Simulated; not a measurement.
CH3Cl2NSi, SMILES C=N[SiH](Cl)Cl, a single point from an input written key by key

With the DFT code, driven from Python.

Interactive session:
```pycon
>>> import dft
>>> deck = {
...     "crystal": {
...         "periodic": [False, False, False],
...         "atoms": [
...             {"symbol": "C", "position_ang": [0.72, 1.0331, 0.8557]},
...             {"symbol": "N", "position_ang": [-0.4145, 0.3808, 0.8034]},
...             {"symbol": "Si", "position_ang": [-0.5511, -0.8068, -0.4661]},
...             {"symbol": "Cl", "position_ang": [-2.1901, -1.8445, -0.3542]},
...             {"symbol": "Cl", "position_ang": [-0.4788, 0.0602, -2.3151]},
...             {"symbol": "H", "position_ang": [1.5273, 0.9905, 0.1488]},
...             {"symbol": "H", "position_ang": [0.8097, 1.8514, 1.629]},
...             {"symbol": "H", "position_ang": [0.6695, -1.7218, -0.3574]},
...         ],
...     },
...     "basis": {"gaussian": {"orbitals": "def2-SVP"}},
...     "hamiltonian": {"xc": "pbe"},
... }
>>> session = dft.Session.from_dict(deck)
>>> report = session.plan(threads=1).execute().report
>>> print(f"E = {report['free_energy_ev']:.6f} eV = {report['free_energy_ev'] / 27.211386246:.7f} Ha")
E = -35470.979998 eV = -1303.5344718 Ha
>>> print("converged:", report["converged"], " doubts:", report["published_state_doubts"] or "none")
converged: True  doubts: none
>>> symbols = ["C", "N", "Si", "Cl", "Cl", "H", "H", "H"]
>>> state = report["mean_field"]["state"]
>>> print(f"mean field: {state['energy']['hartree']:.7f} Ha, <S^2> = {abs(state['spin_squared']):.4f}, stability: {state.get('stability', {}).get('kind')}")
mean field: -1303.5344718 Ha, <S^2> = 0.0000, stability: minimum
```

What to keep in mind:
- Total energies depend on the basis set; only differences at equal settings carry meaning.
- The geometry is a force-field or estimated start, not a minimum of this method, and the basis set is short of its limit.
- Finished in 4.2 s on 1 thread of Arm Neoverse N1 (shared host), peak memory 0.17 GiB.
